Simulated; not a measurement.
# Ag5Pb2O6: the cost of one run

Computed with an electronic-structure code (DFT, levels as named, plane waves, PAW, unless a step's input says otherwise).

## (1) Starting point

Symmetry: P31m, No. 157, trigonal system. Conventional cell: a = 5.939 Å, b = 5.939 Å, c = 6.428 Å, α = 90.00°, β = 90.00°, γ = 120.00°. Ag (site symmetry 3m) has 3 O at 2.38 Å as nearest neighbours. Around Ag (site symmetry m) lie 2 O at 2.07 Å. Ag (site symmetry 3m) is surrounded by 3 O at 2.43 Å. Around Pb (site symmetry 3) lie 6 O at 2.20 Å. O (site symmetry m) is surrounded by 2 Ag at 2.07 to 2.43 Å and 2 Pb at 2.20 Å. Around O (site symmetry m) lie 2 Ag at 2.07 to 2.38 Å and 2 Pb at 2.20 Å.

As a file:

```cif
data_structure
_symmetry_space_group_name_H-M 'P 1'
_symmetry_Int_Tables_number 1
_cell_length_a 5.9390
_cell_length_b 5.9390
_cell_length_c 6.4280
_cell_angle_alpha 90.000
_cell_angle_beta 90.000
_cell_angle_gamma 120.000
_cell_volume 196.35
loop_
_atom_site_label
_atom_site_type_symbol
_atom_site_fract_x
_atom_site_fract_y
_atom_site_fract_z
_atom_site_occupancy
Ag1 Ag 0.00000 0.00000 0.26400 1
Ag2 Ag 0.50005 0.00000 0.52200 1
Ag3 Ag 0.00000 0.50005 0.52200 1
Ag4 Ag 0.49995 0.49995 0.52200 1
Ag5 Ag 0.00000 0.00000 0.73600 1
Pb1 Pb 0.33333 0.66667 0.02200 1
Pb2 Pb 0.66667 0.33333 0.02200 1
O1 O 0.39705 0.00000 0.82900 1
O2 O 0.00000 0.39705 0.82900 1
O3 O 0.60295 0.60295 0.82900 1
O4 O 0.60305 0.00000 0.21500 1
O5 O 0.00000 0.60305 0.21500 1
O6 O 0.39695 0.39695 0.21500 1
```

## (2) Relaxation with PBE

Input file input.yaml:

```yaml
crystal:
  lattice:
    - [5.939, 0.0, 0.0]
    - [-2.9695, 5.14332487, 0.0]
    - [0.0, 0.0, 6.428]
  atoms:
    - { symbol: Ag, position: [0.0, 0.0, 0.264] }
    - { symbol: Ag, position: [0.50005, 0.0, 0.522] }
    - { symbol: Ag, position: [0.0, 0.50005, 0.522] }
    - { symbol: Ag, position: [0.49995, 0.49995, 0.522] }
    - { symbol: Ag, position: [0.0, 0.0, 0.736] }
    - { symbol: Pb, position: [0.33333333, 0.66666667, 0.022] }
    - { symbol: Pb, position: [0.66666667, 0.33333333, 0.022] }
    - { symbol: O, position: [0.39705, 0.0, 0.829] }
    - { symbol: O, position: [0.0, 0.39705, 0.829] }
    - { symbol: O, position: [0.60295, 0.60295, 0.829] }
    - { symbol: O, position: [0.60305, 0.0, 0.215] }
    - { symbol: O, position: [0.0, 0.60305, 0.215] }
    - { symbol: O, position: [0.39695, 0.39695, 0.215] }
  symmetry: { tolerance: 0.0003 }
hamiltonian:
  xc: pbe
  pseudopotentials: { kind: paw, paw: { folder: soft_1 } }
basis:
  ecutwfc: 420
magnetization:
  spin_polarized: false
scf:
  occupations: { method: fermi_dirac, width: 0.1 }
kpoints:
  mp_grid: { grid: [6, 6, 5], shift: [0, 0, 0] }
output:
  forces: true
  stress: true
  eigenvalues: true
relax:
  max_steps: 60
  cell: {}
```

Command:

```sh
dft run input.yaml --threads 4 --pin off --max-ram 10240MiB --backend cpu --events-out ev --progress --plain --runs-dir out
```

**Question.** How long does this run take on 4 threads of AMD EPYC 9R45 (Zen 5), shared host, and how much memory does it need?

About 33 s, with a peak of 0.99 GiB.
